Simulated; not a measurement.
# Mg2CdS3: one candidate of a structure search, part 2 of 3

The task: take a trial cell of Mg2CdS3 to zero force and stress.

DFT PBE, scalar-relativistic, plane waves, PAW.

## 3. A loose first relaxation

The input, input.yaml:

```yaml
crystal:
  lattice:
    - [-1.96529882, 1.96529882, 8.33805673]
    - [1.96529882, -1.96529882, 8.33805673]
    - [1.96529882, 1.96529882, -8.33805673]
  atoms:
    - { symbol: Mg, position: [0.66666667, 0.66666667, 0.0] }
    - { symbol: Mg, position: [0.33333333, 0.33333333, 0.0] }
    - { symbol: Cd, position: [0.0, 0.0, 0.0] }
    - { symbol: S, position: [0.75, 0.25, 0.5] }
    - { symbol: S, position: [0.41666667, 0.91666667, 0.5] }
    - { symbol: S, position: [0.08333333, 0.58333333, 0.5] }
basis:
  ecutwfc: 420
kpoints:
  mp_grid: { grid: [6, 6, 6] }
hamiltonian:
  xc: pbe
scf:
  occupations: { method: gaussian, width: 0.1 }
  lower_state_search: "off"
output:
  forces: true
  stress: true
  eigenvalues: true
relax:
  adjacent_minimum: "off"
  f_tol: 0.04
  max_steps: 70
  cell: { stress_tol: 0.4 }
```

Started as:

```
> dft run input.yaml --threads 1 --pin off --max-ram 2560MiB --backend cpu --events-out ev --progress --plain --runs-dir out
```

The program printed:

```text
Warning: RAYON_NUM_THREADS=1 ignored (pool sized by the plan → 1); use --threads N
basis.fft_grid_basis auto: the FFT boxes are laid along the combinations [[1, 0, 1], [0, 1, 1], [0, 0, 1]] of the cell's own vectors, 3.931, 3.931 and 8.789 Å long. The dense box has 27×27×60 points. Along the cell's own vectors, as sized, it would have 60×60×60, 4.94 times as many. Of the 8 symmetry operations that the crystal satisfies within crystal.symmetry.tolerance (time reversal apart; of a slab, those that keep its plane) the dense box along the cell's own vectors carries 8, and the one as laid loses 6 of those. basis.fft_grid_basis: typed keeps the cell's own vectors: state it where this run's energies or levels are differenced outside the engine with another run's, or held beside a run that keeps those vectors.
Engine: dft, x86_64-unknown-linux-gnu
Pseudopotentials: kind: paw
Pseudopotential: Mg, paw, valence charge 10, recommended cutoff 420 eV (normal), Mg.paw
Pseudopotential: Cd, paw, valence charge 20, recommended cutoff 420 eV (normal), Cd.paw
Pseudopotential: S, paw, valence charge 6, recommended cutoff 420 eV (normal), S.paw
Functional definition: PBE
  parameter kappa = 0.804
  parameter beta = 0.06672455060314922
  exchange = pbe_x(kappa = kappa, mu = beta*pi^2/3)
  correlation = pbe_c(beta = beta)
Crystal: 6 atoms, lattice volume = 128.820 Å³
Basis set: ecut = 420 eV, 2543 PW (Γ), FFT grids on a1+a3, a2+a3, a3, exchange–correlation on 54×54×120 points (8 copies of the dense FFT grid, shifted against one another)
Bands: 35, of which v1, the nominal top of the filled ones, is band 29 counted from 1 (28 counted from 0)
Symmetry: 8 space group operations
Space group: I-4m2 (ITA 119), of the structure as read, at distance tolerance 5.1e-5 Å
k-points: 30 of 216 (time reversal used)
Non-local potential: Mg, projectors of the file, l = 0: 3, l = 1: 2, l = 2: 1
Non-local potential: Cd, projectors of the file, l = 0: 3, l = 1: 2, l = 2: 2, l = 3: 1
Non-local potential: S, projectors of the file, l = 0: 2, l = 1: 2, l = 2: 2
PAW form: soft (Blöchl's): semilocal exchange-correlation on the pseudo side does not see the compensation charge
PAW one-centre angular grid: Mg, 110 points (default); XC on 64 Gauss nodes
PAW one-centre angular grid: Cd, 590 points (default); XC on 64 Gauss nodes
PAW one-centre angular grid: S, 110 points (default); XC on 64 Gauss nodes
Initial density: superposition of atomic densities (neutral atoms: chi_scale 0, normalization atom), corrected by the library's trained network
Initial wavefunctions: pseudopotential atomic-orbital guess
Functional: x = pbe(κ = 0.804, μ = 0.2195149727645171), c = pbe(β = 0.06672455060314922)
SCF iter   1: F=—  HF=-14814.803634 eV  |F-HF|=—  |Δ(HF+E_count)|=         —  Δρ=4.93e-4  dr2=3.99e-4  ethr=1.77e-3  ⟨swp⟩=6.8  Hψ=4313  notcnv=0
preconditioner: auto → Resta (q_TF=auto, 2.389 Å⁻¹)  ε∞=4.1  [insulator: Δε(μ)=2.789 eV  Ē_g=10.876 eV  σ=0.100 eV  W_gap=1.00  n_scr=34 (ndim 8)  ℏωp=19.1 eV  f_vac=0.033  D(μ)=0.00/eV (n_scr^D=0)  ε∞_Penn≈4.1]
SCF iter   2: F=—  HF=-14814.804706 eV  |F-HF|=—  |Δ(HF+E_count)|=   1.07e-3  Δρ=2.72e-4  dr2=1.01e-4  ethr=6.88e-7  ⟨swp⟩=3.0  Hψ=2454  notcnv=0
SCF iter   3: F=—  HF=-14814.804748 eV  |F-HF|=—  |Δ(HF+E_count)|=   4.19e-5  Δρ=1.15e-4  dr2=2.23e-5  ethr=1.75e-7  ⟨swp⟩=2.0  Hψ=1486  notcnv=0
SCF iter   4: F=—  HF=-14814.804901 eV  |F-HF|=—  |Δ(HF+E_count)|=   1.53e-4  Δρ=4.49e-5  dr2=3.75e-6  ethr=3.85e-8  ⟨swp⟩=2.0  Hψ=1500  notcnv=0
SCF iter   5: F=—  HF=-14814.804905 eV  |F-HF|=—  |Δ(HF+E_count)|=   3.99e-6  Δρ=2.58e-5  dr2=7.97e-7  ethr=6.47e-9  ⟨swp⟩=2.0  Hψ=1545  notcnv=0
SCF iter   6: F=-14814.804906 eV  HF=-14814.804906 eV  |F-HF|=1.36e-8  |Δ(HF+E_count)|=   6.18e-7  Δρ=4.67e-6  dr2=3.48e-8  ethr=1.72e-10  ⟨swp⟩=7.3  Hψ=4990  notcnv=0
SCF 1 converged in 6 iterations: F = -14814.804906 eV  dr2 = 3.48e-8
relax step   1: F+E_penalty+E_count = -14814.80490589 eV  Δ(F+E_penalty+E_count) = +0.000e0 eV  max|allowed force component| = 1.070e0 eV/Å  Δτ_max = 0.0000 Å  P = +8.389 GPa  Ω = 128.820 Å³  (6 SCF iters, dr2 threshold 1.00e-7 eV, accepted)
Crystal: 6 atoms, lattice volume = 140.464 Å³
Basis set: ecut = 420 eV, 2777 PW (Γ), FFT grids on a1+a3, a2+a3, a3, exchange–correlation on 54×54×120 points (8 copies of the dense FFT grid, shifted against one another)
Initial density: handed on by an earlier stage of this run
Initial wavefunctions: those handed on with the density
iter 1 solved again at ethr=7.67e-5 eV; its pass at ethr=3.10e-3 eV (dr2=4.45e-2 eV) is discarded
SCF iter   1: F=—  HF=-14815.245527 eV  |F-HF|=—  |Δ(HF+E_count)|=         —  Δρ=5.37e-3  dr2=4.45e-2  ethr=7.67e-5  ⟨swp⟩=1.0  Hψ=5057  notcnv=0
preconditioner: auto → Resta (q_TF=auto, 2.354 Å⁻¹)  ε∞=4.0  [insulator: Δε(μ)=2.450 eV  Ē_g=10.508 eV  σ=0.100 eV  W_gap=1.00  n_scr=34 (ndim 8)  ℏωp=18.3 eV  f_vac=0.078  D(μ)=0.00/eV (n_scr^D=0)  ε∞_Penn≈4.0]
SCF iter   2: F=—  HF=-14815.238751 eV  |F-HF|=—  |Δ(HF+E_count)|=   6.78e-3  Δρ=2.78e-3  dr2=1.15e-2  ethr=7.67e-5  ⟨swp⟩=2.6  Hψ=1471  notcnv=0
SCF iter   3: F=—  HF=-14815.239427 eV  |F-HF|=—  |Δ(HF+E_count)|=   6.75e-4  Δρ=7.70e-4  dr2=1.10e-3  ethr=1.98e-5  ⟨swp⟩=2.0  Hψ=1480  notcnv=0
SCF iter   4: F=—  HF=-14815.240027 eV  |F-HF|=—  |Δ(HF+E_count)|=   6.01e-4  Δρ=2.65e-4  dr2=1.25e-4  ethr=1.89e-6  ⟨swp⟩=2.0  Hψ=1476  notcnv=0
SCF iter   5: F=—  HF=-14815.240213 eV  |F-HF|=—  |Δ(HF+E_count)|=   1.85e-4  Δρ=9.49e-5  dr2=1.12e-5  ethr=2.16e-7  ⟨swp⟩=2.0  Hψ=1830  notcnv=0
SCF iter   6: F=-14815.240236 eV  HF=-14815.240235 eV  |F-HF|=7.58e-7  |Δ(HF+E_count)|=   2.21e-5  Δρ=1.38e-5  dr2=3.22e-7  ethr=1.03e-9  ⟨swp⟩=5.0  Hψ=5497  notcnv=0
SCF 2 converged in 6 iterations: F = -14815.240236 eV  dr2 = 3.22e-7
relax step   2: F+E_penalty+E_count = -14815.24023572 eV  Δ(F+E_penalty+E_count) = -4.353e-1 eV  max|allowed force component| = 5.432e-2 eV/Å  Δτ_max = 0.1001 Å  P = +1.529 GPa  Ω = 140.464 Å³  energy of the carried Pulay correction = -1.217e-3 eV  (6 SCF iters, dr2 threshold 6.00e-7 eV, accepted)
Crystal: 6 atoms, lattice volume = 143.638 Å³
Basis set: ecut = 420 eV, 2825 PW (Γ), FFT grids on a1+a3, a2+a3, a3, exchange–correlation on 54×54×120 points (8 copies of the dense FFT grid, shifted against one another)
iter 1 solved again at ethr=4.16e-6 eV; its pass at ethr=3.10e-3 eV (dr2=2.41e-3 eV) is discarded
SCF iter   1: F=—  HF=-14815.257954 eV  |F-HF|=—  |Δ(HF+E_count)|=         —  Δρ=9.56e-4  dr2=2.37e-3  ethr=4.16e-6  ⟨swp⟩=1.4  Hψ=5093  notcnv=0
preconditioner: auto → Resta (q_TF=auto, 2.346 Å⁻¹)  ε∞=4.0  [insulator: Δε(μ)=2.392 eV  Ē_g=10.395 eV  σ=0.100 eV  W_gap=1.00  n_scr=34 (ndim 8)  ℏωp=18.1 eV  f_vac=0.066  D(μ)=0.00/eV (n_scr^D=0)  ε∞_Penn≈4.0]
SCF iter   2: F=—  HF=-14815.257477 eV  |F-HF|=—  |Δ(HF+E_count)|=   4.77e-4  Δρ=5.30e-4  dr2=6.68e-4  ethr=4.09e-6  ⟨swp⟩=1.9  Hψ=1137  notcnv=0
SCF iter   3: F=—  HF=-14815.257444 eV  |F-HF|=—  |Δ(HF+E_count)|=   3.36e-5  Δρ=1.26e-4  dr2=4.79e-5  ethr=1.15e-6  ⟨swp⟩=2.0  Hψ=1304  notcnv=0
SCF iter   4: F=—  HF=-14815.257549 eV  |F-HF|=—  |Δ(HF+E_count)|=   1.05e-4  Δρ=3.73e-5  dr2=2.28e-6  ethr=8.27e-8  ⟨swp⟩=2.0  Hψ=1529  notcnv=0
SCF iter   5: F=-14815.257553 eV  HF=-14815.257553 eV  |F-HF|=1.39e-7  |Δ(HF+E_count)|=   4.00e-6  Δρ=1.51e-5  dr2=2.53e-7  ethr=1.03e-9  ⟨swp⟩=6.8  Hψ=4479  notcnv=0
SCF 3 converged in 5 iterations: F = -14815.257553 eV  dr2 = 2.53e-7
relax step   3: F+E_penalty+E_count = -14815.25755273 eV  Δ(F+E_penalty+E_count) = -1.732e-2 eV  max|allowed force component| = 1.510e-2 eV/Å  Δτ_max = 0.0095 Å  P = +0.236 GPa  Ω = 143.638 Å³  energy of the carried Pulay correction = -1.531e-3 eV  (5 SCF iters, dr2 threshold 6.00e-7 eV, accepted)
Basis set: ecut = 420 eV, 2825 PW (Γ), FFT grids on a1+a3, a2+a3, a3, exchange–correlation on 60×60×128 points (8 copies of the dense FFT grid, shifted against one another)
Initial wavefunctions: pseudopotential atomic-orbital guess (no wavefunctions were taken with the density)
iter 1 solved again at ethr=1.08e-7 eV; its pass at ethr=3.10e-3 eV (dr2=6.26e-5 eV) is discarded
SCF iter   1: F=—  HF=-14815.258875 eV  |F-HF|=—  |Δ(HF+E_count)|=         —  Δρ=1.29e-4  dr2=3.42e-6  ethr=1.08e-7  ⟨swp⟩=3.1  Hψ=6991  notcnv=0
preconditioner: auto → Resta (q_TF=auto, 2.346 Å⁻¹)  ε∞=4.0  [insulator: Δε(μ)=2.391 eV  Ē_g=10.389 eV  σ=0.100 eV  W_gap=1.00  n_scr=34 (ndim 8)  ℏωp=18.1 eV  f_vac=0.060  D(μ)=0.00/eV (n_scr^D=0)  ε∞_Penn≈4.0]
SCF iter   2: F=—  HF=-14815.258880 eV  |F-HF|=—  |Δ(HF+E_count)|=   4.71e-6  Δρ=6.30e-5  dr2=1.01e-6  ethr=5.90e-9  ⟨swp⟩=2.0  Hψ=1678  notcnv=0
SCF iter   3: F=—  HF=-14815.258910 eV  |F-HF|=—  |Δ(HF+E_count)|=   3.01e-5  Δρ=1.42e-5  dr2=5.90e-8  ethr=1.74e-9  ⟨swp⟩=2.0  Hψ=1352  notcnv=0
SCF iter   4: F=—  HF=-14815.258911 eV  |F-HF|=—  |Δ(HF+E_count)|=   1.02e-6  Δρ=1.55e-6  dr2=5.19e-9  ethr=1.02e-10  ⟨swp⟩=2.0  Hψ=1829  notcnv=0
SCF iter   5: F=-14815.258911 eV  HF=-14815.258911 eV  |F-HF|=9.66e-10  |Δ(HF+E_count)|=   1.24e-8  Δρ=4.95e-7  dr2=5.98e-10  ethr=6.62e-12  ⟨swp⟩=5.1  Hψ=3898  notcnv=0
SCF 4 converged in 5 iterations: F = -14815.258911 eV  dr2 = 5.98e-10
relax step   4: F+E_penalty+E_count = -14815.25891092 eV  Δ(F+E_penalty+E_count) = -1.358e-3 eV  max|allowed force component| = 1.507e-2 eV/Å  Δτ_max = 0.0000 Å  P = +0.234 GPa  Ω = 143.638 Å³  stress off target by 2.48e-1 GPa  SCF on the basis re-selected at this cell (its energy is not comparable with the rows above)  (5 SCF iters)
basis re-selected at this cell: Δ(F+E_penalty+E_count) = -1.358e-3 eV, ΔP = -0.001 GPa vs the last step (what re-selecting the basis moved, of the pressure what is left beyond the Pulay correction that the steps carried, after the strain that the cell walked since its last selection, with what the two solves' SCF thresholds leave and, on support functions, any second-order correction that the steps lacked; it is no measure of the basis error at this ecutwfc). The dense FFT grid was sized anew with the basis: this SCF ran on 30×30×64 points, the steps before it on 27×27×60, so part of this shift can come from that change (see relax.cell in the input reference). This SCF's stress stands 2.48e-1 GPa from its target on what of the cell is left free (relax.cell.stress_tol is 4.00e-1 GPa) and its largest allowed force component is 1.51e-2 eV/Å (relax.f_tol is 4.00e-2 eV/Å): within both
SCF converged after 5 iterations
Free energy (F): -14815.258911 eV
Harris-Foulkes:  -14815.258911 eV  (|F-HF|=9.66e-10)
Internal energy: -14815.258911 eV  (E = F + TS)
E sigma→0 (E₀):  -14815.258911 eV
Fermi energy:    5.494111 eV
--- Per-component energies (eV) ---
  E_band       = -1275.729518
  E_kinetic    = 978.564531
  E_local      = -8211.761516  (includes V_loc(G=0)·N_el)
  E_nonlocal   = 309.288249
  E_hartree    = 3410.050578
  E_xc         = -527.391840
  E_vxc        = -560.375582  (∫ρ·V_xc dr)
  E_paw        = -6469.476523  (= ΣΔE_a)
  E_vpaw       = -611.546813  (= ΣTr[D̂ρ^β])
  E_aug_tail   = 0.000012  (compensation charges beyond the density's cutoff)
  E_ewald      = -4304.532400
  E_smearing   = -0.000000  (= −TS)
  E_closure    = -0.000000  (closes the sum)
  Σ components = -14815.258911   (vs F -14815.258911, Δ=0.00e0)
--- Forces (eV/Å), atoms counted from 1 ---
  atom   1  Mg    -0.00000000     0.00000000     0.00675474
  atom   2  Mg     0.00000000     0.00000000    -0.00675474
  atom   3  Cd     0.00000000     0.00000000     0.00000000
  atom   4  S     -0.00000000    -0.00000000    -0.00000000
  atom   5  S      0.00000000     0.00000000    -0.01506513
  atom   6  S     -0.00000000     0.00000000     0.01506513
  max |Σ_I F_I| component: 5.20e-18 eV/Å
--- Stress (GPa, compression-positive) ---
        0.247966       0.000000       0.000000
        0.000000       0.247966       0.000000
        0.000000       0.000000       0.207280
  P = ⅓ Tr σ = 0.2344 GPa (2.344 kbar)
--- Band table (eV; the first three rows and the last of 30) ---
  k-point 0: bands = ["-96.5472", "-69.8733", "-69.8733", "-57.6231", "-57.6231", "-57.6110", "-36.6340", "-36.6328", "-36.6265", "-36.6265", "-36.6252", "-36.6252", "-7.3238", "-6.8917", "-6.6219", "-2.7577", "-2.7577", "-2.6051", "-2.5808", "-2.4342", "1.3641", "1.9799", "3.0639", "3.0639", "3.2718", "3.2718", "4.1796", "4.2972", "4.2972", "6.6882", "8.6139", "8.7772", "9.6665", "9.8086", "11.6116"]
  k-point 1: bands = ["-96.5472", "-69.8733", "-69.8733", "-57.6232", "-57.6232", "-57.6110", "-36.6338", "-36.6329", "-36.6268", "-36.6266", "-36.6256", "-36.6253", "-7.1571", "-6.8383", "-6.5712", "-2.7519", "-2.7095", "-2.5308", "-2.4732", "-2.4728", "1.1932", "1.7409", "2.6896", "2.7144", "2.9664", "3.2648", "3.6007", "3.8259", "3.9160", "8.0021", "9.5706", "9.8609", "9.9984", "10.8052", "10.8943"]
  k-point 2: bands = ["-96.5472", "-69.8733", "-69.8733", "-57.6233", "-57.6233", "-57.6109", "-36.6334", "-36.6331", "-36.6274", "-36.6270", "-36.6263", "-36.6256", "-6.8245", "-6.7325", "-6.4596", "-2.6543", "-2.5907", "-2.5572", "-2.4013", "-2.3149", "1.0941", "1.5795", "1.7826", "2.0544", "2.2143", "3.2069", "3.2615", "3.3429", "3.4811", "8.4789", "8.9569", "9.3820", "9.7836", "10.8418", "11.4834"]
  k-point 29: bands = ["-96.5472", "-69.8733", "-69.8733", "-57.6231", "-57.6231", "-57.6110", "-36.6340", "-36.6328", "-36.6265", "-36.6265", "-36.6252", "-36.6252", "-7.1681", "-7.1443", "-6.5254", "-2.7576", "-2.7576", "-2.5847", "-2.5839", "-2.4342", "1.0732", "2.7712", "2.8906", "2.8906", "3.3217", "3.6104", "3.6104", "4.1150", "4.1150", "7.8023", "8.0601", "8.5429", "9.4406", "10.7171", "10.7254"]
--- Relaxed structure (3 steps of the walk, 3 accepted, 1 SCFs on fresh bases) ---
  F+E_penalty+E_count = -14815.25891092 eV   max|allowed force component| = 1.507e-2 eV/Å   (the final SCF, on the basis selected at the relaxed cell)
  cell:  # Å, volume = 143.6377 Å³
    - [-2.0411069718365953, 2.0411069718365953, 8.619398349584007]
    - [2.0411069718365953, -2.0411069718365953, 8.619398349584007]
    - [2.0411069718365953, 2.0411069718365953, -8.619398349584007]
  atoms:
    - { symbol: Mg, position: [0.6690431974909262, 0.6690431974909262, 3.774918294456213e-33] }
    - { symbol: Mg, position: [0.3309568025090736, 0.3309568025090736, -1.4922873284564203e-33] }
    - { symbol: Cd, position: [1.3869926228216858e-19, 1.3869926228217055e-19, 1.9354367903018386e-33] }
    - { symbol: S, position: [0.7499999999999999, 0.25, 0.5] }
    - { symbol: S, position: [0.41106604719772516, 0.9110660471977251, 0.49999999999999994] }
    - { symbol: S, position: [0.08893395280227466, 0.5889339528022746, 0.5] }
```

Wall time 63 s (1 thread of AMD EPYC 7R43 (Zen 3), shared host); peak memory 0.48 GiB.

Step by step:

```
step  E - E(step 1) (eV/cell)  largest force component (eV/Å)  pressure (GPa)  volume (Å³)
   1                   0.0000                          1.0698            8.39       128.82
   2                  -0.4353                          0.0543            1.53       140.46
   3                  -0.4526                          0.0151            0.24       143.64
   4                  -0.4540                          0.0151            0.23       143.64
```

Step 1 is the start. Step 4 repeats the geometry before it on a plane-wave basis chosen anew for that cell, so its energy need not be comparable with the rows above.

Lengths and angles in the start's conventional setting:

|  | before | after | change |
| --- | --- | --- | --- |
| a (Å) | 3.931 | 4.082 | +3.9 % |
| b (Å) | 3.931 | 4.082 | +3.9 % |
| c (Å) | 16.676 | 17.239 | +3.4 % |
| volume (Å³/atom) | 21.47 | 23.94 | +11.5 % |
| shortest distance (Å) | 2.407 | 2.464 | +2.4 % |
| space group (0.01 Å) | I-4m2 | I-4m2 | same |

Forces and stress were held to the start's 8 operations: a distortion of lower symmetry was not tested.

(Part 2 of 3 ends here.)
